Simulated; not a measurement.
# GaW2: a trial structure relaxed, part 2 of 2

Aim: relax GaW2 from this start, TbCd2 type (P6/mmm, No. 191), and see where it ends.

DFT PBE, scalar-relativistic, plane waves, PAW. The steps go on from the part before.

**4. The relaxation**

input.yaml

```yaml
crystal:
  lattice:
    - [4.5728895307, 0.0, 0.0]
    - [-2.2864447653, 3.9602385023, 0.0]
    - [0.0, 0.0, 2.7057362502]
  atoms:
    - { symbol: Ga, position: [0.0, 0.0, 0.0] }
    - { symbol: W, position: [0.3333333333, 0.6666666667, 0.5] }
    - { symbol: W, position: [0.6666666667, 0.3333333333, 0.5] }
basis:
  ecutwfc: 420
kpoints:
  mp_grid: { grid: [12, 12, 18] }
hamiltonian:
  xc: pbe
scf:
  occupations: { method: gaussian, width: 0.1 }
output:
  forces: true
  stress: true
  eigenvalues: true
relax:
  adjacent_minimum: "off"
  f_tol: 0.01
  max_steps: 80
  cell: { stress_tol: 0.05 }
```

Launch:

```bash
> dft run input.yaml --threads 1 --pin off --max-ram 2560MiB --backend cpu --events-out ev --progress --plain --runs-dir out
```

Output:

```text
Warning: RAYON_NUM_THREADS=1 ignored (pool sized by the plan → 1); use --threads N
Engine: dft, aarch64-unknown-linux-gnu
Pseudopotentials: kind: paw
Pseudopotential: Ga, paw, valence charge 13, recommended cutoff 420 eV (normal), Ga.paw
Pseudopotential: W, paw, valence charge 14, recommended cutoff 420 eV (normal), W.paw
Functional definition: PBE
  parameter kappa = 0.804
  parameter beta = 0.06672455060314922
  exchange = pbe_x(kappa = kappa, mu = beta*pi^2/3)
  correlation = pbe_c(beta = beta)
Crystal: 3 atoms, lattice volume = 49.000 Å³
Basis set: ecut = 420 eV, 951 PW (Γ), exchange–correlation on 64×64×40 points (8 copies of the dense FFT grid, shifted against one another)
Bands: 25, of which v1, the nominal top of the filled ones, is band 21 counted from 1 (20 counted from 0)
Symmetry: 24 space group operations
Space group: P6/mmm (ITA 191), of the structure as read, at distance tolerance 3.7e-5 Å
k-points: 190 of 2592
Non-local potential: Ga, projectors of the file, l = 0: 2, l = 1: 2, l = 2: 3, l = 3: 1
Non-local potential: W, projectors of the file, l = 0: 3, l = 1: 2, l = 2: 2, l = 3: 1
PAW form: soft (Blöchl's): semilocal exchange-correlation on the pseudo side does not see the compensation charge
PAW one-centre angular grid: Ga, 590 points (default); XC on 64 Gauss nodes
PAW one-centre angular grid: W, 590 points (default); XC on 64 Gauss nodes
Initial density: superposition of atomic densities (neutral atoms: chi_scale 0, normalization atom), corrected by the library's trained network
Initial wavefunctions: pseudopotential atomic-orbital guess
Functional: x = pbe(κ = 0.804, μ = 0.2195149727645171), c = pbe(β = 0.06672455060314922)
SCF iter   1: F=—  HF=-24550.930088 eV  |F-HF|=—  |Δ(HF+E_count)|=         —  Δρ=7.43e-3  dr2=2.76e-2  ethr=1.77e-3  ⟨swp⟩=5.1  Hψ=20242  notcnv=0
preconditioner: auto → none  [metal: Δε(μ)=0.005 eV  Ē_g=10.075 eV  σ=0.100 eV  W_gap=0.03  n_scr=8 (ndim 8)  ℏωp=26.5 eV  f_vac=0.000  D(μ)=2.59/eV (n_scr^D=26)  sad-step TF]
SCF iter   2: F=—  HF=-24550.924649 eV  |F-HF|=—  |Δ(HF+E_count)|=   5.44e-3  Δρ=4.31e-3  dr2=1.02e-2  ethr=6.73e-5  ⟨swp⟩=1.1  Hψ=6307  notcnv=0
SCF iter   3: F=—  HF=-24550.921489 eV  |F-HF|=—  |Δ(HF+E_count)|=   3.16e-3  Δρ=5.90e-4  dr2=2.39e-4  ethr=2.49e-5  ⟨swp⟩=2.1  Hψ=6329  notcnv=0
SCF iter   4: F=—  HF=-24550.921428 eV  |F-HF|=—  |Δ(HF+E_count)|=   6.06e-5  Δρ=3.03e-4  dr2=4.21e-5  ethr=5.82e-7  ⟨swp⟩=2.0  Hψ=7106  notcnv=0
SCF iter   5: F=—  HF=-24550.921409 eV  |F-HF|=—  |Δ(HF+E_count)|=   1.89e-5  Δρ=9.65e-5  dr2=9.52e-6  ethr=1.03e-7  ⟨swp⟩=2.0  Hψ=5774  notcnv=0
SCF iter   6: F=—  HF=-24550.921406 eV  |F-HF|=—  |Δ(HF+E_count)|=   2.70e-6  Δρ=2.77e-5  dr2=4.73e-7  ethr=2.32e-8  ⟨swp⟩=2.1  Hψ=6297  notcnv=0
SCF iter   7: F=-24550.921406 eV  HF=-24550.921406 eV  |F-HF|=1.12e-8  |Δ(HF+E_count)|=   1.71e-7  Δρ=5.03e-6  dr2=1.10e-8  ethr=2.44e-10  ⟨swp⟩=6.3  Hψ=18622  notcnv=0
the search or the solves at the SCF's close seem to have found levels that the self-consistency loop had missed (the run counts 1). By its estimate they hold under 1e-12 electrons; where the run keeps them, the occupations were computed again with them
SCF 1 converged in 7 iterations: F = -24550.921406 eV  dr2 = 1.10e-8
relax step   1: F+E_penalty+E_count = -24550.92140631 eV  Δ(F+E_penalty+E_count) = +0.000e0 eV  max|allowed force component| = 1.018e-16 eV/Å  Δτ_max = 0.0000 Å  P = +0.494 GPa  Ω = 49.000 Å³  (7 SCF iters, dr2 threshold 1.00e-7 eV, accepted)
Crystal: 3 atoms, lattice volume = 49.359 Å³
Initial density: handed on by an earlier stage of this run
Initial wavefunctions: those handed on with the density
iter 1 solved again at ethr=1.20e-6 eV; its pass at ethr=3.10e-3 eV (dr2=4.91e-4 eV) is discarded
SCF iter   1: F=—  HF=-24550.921528 eV  |F-HF|=—  |Δ(HF+E_count)|=         —  Δρ=1.20e-3  dr2=7.21e-4  ethr=1.20e-6  ⟨swp⟩=2.7  Hψ=24628  notcnv=0
preconditioner: auto → none  [metal: Δε(μ)=0.015 eV  Ē_g=10.053 eV  σ=0.100 eV  W_gap=0.09  n_scr=8 (ndim 8)  ℏωp=26.4 eV  f_vac=0.000  D(μ)=2.74/eV (n_scr^D=32)]
SCF iter   2: F=—  HF=-24550.921295 eV  |F-HF|=—  |Δ(HF+E_count)|=   2.34e-4  Δρ=3.41e-4  dr2=2.76e-5  ethr=1.20e-6  ⟨swp⟩=2.1  Hψ=6572  notcnv=0
SCF iter   3: F=—  HF=-24550.921296 eV  |F-HF|=—  |Δ(HF+E_count)|=   8.92e-7  Δρ=1.15e-4  dr2=2.06e-6  ethr=6.74e-8  ⟨swp⟩=2.3  Hψ=7574  notcnv=0
SCF iter   4: F=—  HF=-24550.921296 eV  |F-HF|=—  |Δ(HF+E_count)|=   6.81e-7  Δρ=3.89e-5  dr2=3.78e-7  ethr=5.02e-9  ⟨swp⟩=2.0  Hψ=7064  notcnv=0
iter 5 did not close the SCF: its close was put off for the readings that it lacked (scf_convergence_deferred on its scf_iter line)
SCF iter   5: F=-24550.921296 eV  HF=-24550.921296 eV  |F-HF|=5.16e-9  |Δ(HF+E_count)|=   1.16e-7  Δρ=7.26e-6  dr2=7.69e-9  ethr=9.23e-10  ⟨swp⟩=2.0  Hψ=6991  notcnv=0
SCF iter   6: F=-24550.921296 eV  HF=-24550.921296 eV  |F-HF|=1.56e-10  |Δ(HF+E_count)|=   6.51e-9  Δρ=1.45e-6  dr2=3.47e-10  ethr=1.88e-11  ⟨swp⟩=1.8  Hψ=14638  notcnv=0
SCF 2 converged in 6 iterations: F = -24550.921296 eV  dr2 = 3.47e-10
relax step   2: F+E_penalty+E_count = -24550.92129638 eV  Δ(F+E_penalty+E_count) = +1.099e-4 eV  max|allowed force component| = 1.480e-16 eV/Å  Δτ_max = 0.0000 Å  P = -1.125 GPa  Ω = 49.359 Å³  energy of the carried Pulay correction = -1.494e-4 eV  (6 SCF iters, dr2 threshold 3.00e-7 eV, accepted)
Crystal: 3 atoms, lattice volume = 49.096 Å³
iter 1 solved again at ethr=1.45e-7 eV; its pass at ethr=3.10e-3 eV (dr2=5.96e-5 eV) is discarded
SCF iter   1: F=—  HF=-24550.922531 eV  |F-HF|=—  |Δ(HF+E_count)|=         —  Δρ=4.05e-4  dr2=8.03e-5  ethr=1.45e-7  ⟨swp⟩=3.0  Hψ=24509  notcnv=0
preconditioner: auto → none  [metal: Δε(μ)=0.018 eV  Ē_g=10.072 eV  σ=0.100 eV  W_gap=0.10  n_scr=8 (ndim 8)  ℏωp=26.5 eV  f_vac=0.000  D(μ)=2.73/eV (n_scr^D=32)]
SCF iter   2: F=—  HF=-24550.922512 eV  |F-HF|=—  |Δ(HF+E_count)|=   1.86e-5  Δρ=1.32e-4  dr2=3.42e-6  ethr=1.45e-7  ⟨swp⟩=2.0  Hψ=6225  notcnv=0
SCF iter   3: F=—  HF=-24550.922513 eV  |F-HF|=—  |Δ(HF+E_count)|=   4.82e-7  Δρ=4.86e-5  dr2=4.27e-7  ethr=8.33e-9  ⟨swp⟩=2.4  Hψ=7899  notcnv=0
iter 4 did not close the SCF: its close was put off for the readings that it lacked (scf_convergence_deferred on its scf_iter line)
SCF iter   4: F=-24550.922513 eV  HF=-24550.922513 eV  |F-HF|=3.07e-8  |Δ(HF+E_count)|=   9.71e-8  Δρ=1.72e-5  dr2=5.30e-8  ethr=1.04e-9  ⟨swp⟩=2.0  Hψ=7005  notcnv=0
iter 5 did not close the SCF: its close was put off for the readings that it lacked (scf_convergence_deferred on its scf_iter line)
SCF iter   5: F=-24550.922513 eV  HF=-24550.922513 eV  |F-HF|=2.69e-10  |Δ(HF+E_count)|=   9.38e-9  Δρ=2.28e-6  dr2=1.02e-9  ethr=1.29e-10  ⟨swp⟩=2.0  Hψ=6896  notcnv=0
SCF iter   6: F=-24550.922513 eV  HF=-24550.922513 eV  |F-HF|=3.64e-12  |Δ(HF+E_count)|=  4.73e-10  Δρ=4.83e-7  dr2=5.33e-11  ethr=2.48e-12  ⟨swp⟩=1.1  Hψ=12972  notcnv=0
SCF 3 converged in 6 iterations: F = -24550.922513 eV  dr2 = 5.33e-11
relax step   3: F+E_penalty+E_count = -24550.92251288 eV  Δ(F+E_penalty+E_count) = -1.217e-3 eV  max|allowed force component| = 9.252e-18 eV/Å  Δτ_max = 0.0000 Å  P = -0.013 GPa  Ω = 49.096 Å³  energy of the carried Pulay correction = -3.866e-5 eV  (6 SCF iters, dr2 threshold 3.00e-7 eV, accepted)
Initial wavefunctions: pseudopotential atomic-orbital guess (no wavefunctions were taken with the density)
iter 1 solved again at ethr=1.18e-8 eV; its pass at ethr=3.10e-3 eV (dr2=4.84e-6 eV) is discarded
SCF iter   1: F=—  HF=-24550.922508 eV  |F-HF|=—  |Δ(HF+E_count)|=         —  Δρ=1.83e-4  dr2=3.44e-7  ethr=1.18e-8  ⟨swp⟩=3.7  Hψ=33551  notcnv=0
preconditioner: auto → none  [metal: Δε(μ)=0.007 eV  Ē_g=10.074 eV  σ=0.100 eV  W_gap=0.04  n_scr=8 (ndim 8)  ℏωp=26.5 eV  f_vac=0.000  D(μ)=2.73/eV (n_scr^D=32)]
SCF iter   2: F=—  HF=-24550.922540 eV  |F-HF|=—  |Δ(HF+E_count)|=   3.17e-5  Δρ=9.13e-5  dr2=8.60e-8  ethr=8.39e-10  ⟨swp⟩=1.1  Hψ=4761  notcnv=0
SCF iter   3: F=—  HF=-24550.922548 eV  |F-HF|=—  |Δ(HF+E_count)|=   8.78e-6  Δρ=1.50e-6  dr2=7.25e-10  ethr=2.10e-10  ⟨swp⟩=1.0  Hψ=4750  notcnv=0
iter 4 did not close the SCF: its close was put off for the readings that it lacked (scf_convergence_deferred on its scf_iter line)
SCF iter   4: F=-24550.922548 eV  HF=-24550.922548 eV  |F-HF|=7.28e-12  |Δ(HF+E_count)|=  3.82e-10  Δρ=2.53e-7  dr2=9.98e-12  ethr=1.77e-12  ⟨swp⟩=2.0  Hψ=7051  notcnv=0
iter 5 did not close the SCF: its close was put off for the readings that it lacked (scf_convergence_deferred on its scf_iter line)
SCF iter   5: F=-24550.922548 eV  HF=-24550.922548 eV  |F-HF|=1.46e-11  |Δ(HF+E_count)|=  1.46e-11  Δρ=7.95e-8  dr2=9.77e-13  ethr=1.00e-12  ⟨swp⟩=1.0  Hψ=4750  notcnv=0
iter 6 did not close the SCF: its close was put off for the readings that it lacked (scf_convergence_deferred on its scf_iter line)
SCF iter   6: F=-24550.922548 eV  HF=-24550.922548 eV  |F-HF|=0.00e0  |Δ(HF+E_count)|=  1.09e-11  Δρ=8.41e-9  dr2=4.39e-14  ethr=1.00e-12  ⟨swp⟩=1.0  Hψ=4750  notcnv=0
iter 7 did not close the SCF: its close was put off for the readings that it lacked (scf_convergence_deferred on its scf_iter line)
SCF iter   7: F=-24550.922548 eV  HF=-24550.922548 eV  |F-HF|=3.64e-12  |Δ(HF+E_count)|=  7.28e-12  Δρ=2.59e-9  dr2=8.54e-16  ethr=1.00e-12  ⟨swp⟩=1.0  Hψ=4750  notcnv=0
SCF iter   8: F=-24550.922548 eV  HF=-24550.922548 eV  |F-HF|=3.64e-12  |Δ(HF+E_count)|=  7.28e-12  Δρ=5.03e-10  dr2=3.82e-17  ethr=1.00e-12  ⟨swp⟩=2.8  Hψ=13979  notcnv=0
SCF 4 converged in 8 iterations: F = -24550.922548 eV  dr2 = 3.82e-17
relax step   4: F+E_penalty+E_count = -24550.92254841 eV  Δ(F+E_penalty+E_count) = -3.553e-5 eV  max|allowed force component| = 3.701e-17 eV/Å  Δτ_max = 0.0000 Å  P = -0.013 GPa  Ω = 49.096 Å³  stress off target by 2.34e-2 GPa  SCF on the basis re-selected at this cell (its energy is not comparable with the rows above)  (8 SCF iters)
basis re-selected at this cell: Δ(F+E_penalty+E_count) = -3.553e-5 eV, ΔP = -0.000 GPa vs the last step (what re-selecting the basis moved, of the pressure what is left beyond the Pulay correction that the steps carried, after the strain that the cell walked since its last selection, with what the two solves' SCF thresholds leave and, on support functions, any second-order correction that the steps lacked; it is no measure of the basis error at this ecutwfc). This SCF's stress stands 2.34e-2 GPa from its target on what of the cell is left free (relax.cell.stress_tol is 5.00e-2 GPa) and its largest allowed force component is 3.70e-17 eV/Å (relax.f_tol is 1.00e-2 eV/Å): within both
SCF converged after 8 iterations
Free energy (F): -24550.922548 eV
Harris-Foulkes:  -24550.922548 eV  (|F-HF|=3.64e-12)
Internal energy: -24550.908876 eV  (E = F + TS)
E sigma→0 (E₀):  -24550.915712 eV
Entropy (-TS):   -0.013673 eV (-4.558 meV/atom)
Fermi energy:    18.733530 eV
--- Per-component energies (eV) ---
  E_band       = -196.507403
  E_kinetic    = 1016.233723
  E_local      = -2948.007275  (includes V_loc(G=0)·N_el)
  E_nonlocal   = 430.687251
  E_hartree    = 1251.828028
  E_xc         = -601.472427
  E_vxc        = -533.897356  (∫ρ·V_xc dr)
  E_paw        = -19116.508487  (= ΣΔE_a)
  E_vpaw       = -665.179582  (= ΣTr[D̂ρ^β])
  E_aug_tail   = -0.000220  (compensation charges beyond the density's cutoff)
  E_ewald      = -4583.669469
  E_smearing   = -0.013673  (= −TS)
  E_closure    = -0.000000  (closes the sum)
  Σ components = -24550.922548   (vs F -24550.922548, Δ=0.00e0)
--- Forces (eV/Å), atoms counted from 1 ---
  atom   1  Ga     0.00000000     0.00000000     0.00000000
  atom   2  W      0.00000000     0.00000000     0.00000000
  atom   3  W     -0.00000000    -0.00000000     0.00000000
  max |Σ_I F_I| component: 3.16e-30 eV/Å
--- Stress (GPa, compression-positive) ---
       -0.007452       0.000000       0.000000
        0.000000      -0.007452       0.000000
        0.000000       0.000000      -0.023362
  P = ⅓ Tr σ = -0.0128 GPa (-0.128 kbar)
--- Band table (eV; the first three rows and the last of 190) ---
  k-point 0: bands = ["-55.3398", "-55.2037", "-19.9405", "-19.9405", "-19.2475", "-19.1404", "-19.1404", "-19.0809", "3.1523", "3.4189", "3.4189", "3.5171", "3.5171", "7.6883", "14.1209", "14.4998", "14.4998", "15.2999", "17.2071", "17.2071", "18.9884", "19.9870", "19.9870", "22.2005", "22.2005"]
  k-point 1: bands = ["-55.3375", "-55.2015", "-19.9366", "-19.9366", "-19.2814", "-19.1373", "-19.1373", "-19.1122", "3.1665", "3.4192", "3.4192", "3.5099", "3.5099", "7.7668", "14.2493", "14.5451", "14.5451", "15.4775", "17.1734", "17.1734", "19.0105", "19.7147", "19.7147", "22.0013", "22.0013"]
  k-point 2: bands = ["-55.3311", "-55.1953", "-19.9253", "-19.9253", "-19.3782", "-19.2016", "-19.1285", "-19.1285", "3.2071", "3.4202", "3.4202", "3.4894", "3.4894", "7.9982", "14.6202", "14.6785", "14.6785", "16.0036", "17.0419", "17.0419", "19.0764", "19.1786", "19.1786", "21.4925", "21.4925"]
  k-point 189: bands = ["-55.1988", "-55.1988", "-20.1799", "-20.1799", "-19.9058", "-19.4285", "-19.4285", "-18.9324", "3.2915", "3.2915", "3.4497", "3.4497", "3.6013", "11.9513", "13.9947", "14.5045", "14.5045", "16.6147", "16.6147", "18.5390", "19.0887", "19.3224", "20.2179", "20.2179", "22.5383"]
--- Relaxed structure (3 steps of the walk, 3 accepted, 1 SCFs on fresh bases) ---
  F+E_penalty+E_count = -24550.92254841 eV   max|allowed force component| = 3.701e-17 eV/Å   (the final SCF, on the basis selected at the relaxed cell)
  cell:  # Å, volume = 49.0962 Å³
    - [4.585307835249698, -2.8946041864558927e-11, 1.0028149119326696e-34]
    - [-2.2926539175997815, 3.9709930695125433, -5.014074559608524e-35]
    - [5.933562665873613e-35, 0.0, 2.6963752964681236]
  atoms:
    - { symbol: Ga, position: [-5.256132751255716e-35, -1.62105551918198e-35, 0.0] }
    - { symbol: W, position: [0.3333333333333334, 0.6666666666666666, 0.5] }
    - { symbol: W, position: [0.6666666666666667, 0.33333333333333337, 0.5] }
```

Wall time 67 s (1 thread of Arm Neoverse V1, shared host); peak memory 0.47 GiB.

Step by step:

```csv
step,energy from step 1 (eV/cell),largest force component (eV/Å),pressure (GPa),volume (Å³)
1,0.0000,0.0000,0.49,49.00
2,0.0001,0.0000,-1.12,49.36
3,-0.0011,0.0000,-0.01,49.10
4,-0.0011,0.0000,-0.01,49.10
```

Step 1 is the start. Step 4 repeats the geometry before it on a plane-wave basis chosen anew for that cell, so its energy need not be comparable with the rows above.

|  | before | after | change |
| --- | --- | --- | --- |
| a (Å) | 4.573 | 4.585 | +0.3 % |
| b (Å) | 4.573 | 4.585 | +0.3 % |
| c (Å) | 2.706 | 2.696 | -0.3 % |
| volume (Å³/atom) | 16.33 | 16.37 | +0.2 % |
| shortest distance (Å) | 2.640 | 2.647 | +0.3 % |
| space group (0.01 Å) | P6/mmm | P6/mmm | same |

Forces and stress were held to the start's 24 operations: a distortion of lower symmetry was not tested.

**5. Results**

The summary covers parts 1 to 2. Changes of volume or cell count from the first structure of part 1.

Formation energies count from the elements, computed with the same settings in runs not shown here.

| quantity | value |
| --- | --- |
| cell | a = 4.585 Å, b = 4.585 Å, c = 2.696 Å, α = 90.00°, β = 90.00°, γ = 120.00° |
| space group | P6/mmm (No. 191) |
| volume | 16.37 Å³/atom |
| gap on the mesh | none (metal) |
| formation energy from the elements | +0.585 eV/atom |

In words: The space group stayed P6/mmm, and from the first guess the volume went from 15.31 to 16.37 Å³/atom. The formation energy of +0.58 eV/atom is positive, so the elements lie lower than this structure; another structure of the compound can lie lower. Spin-orbit coupling is left out for W.
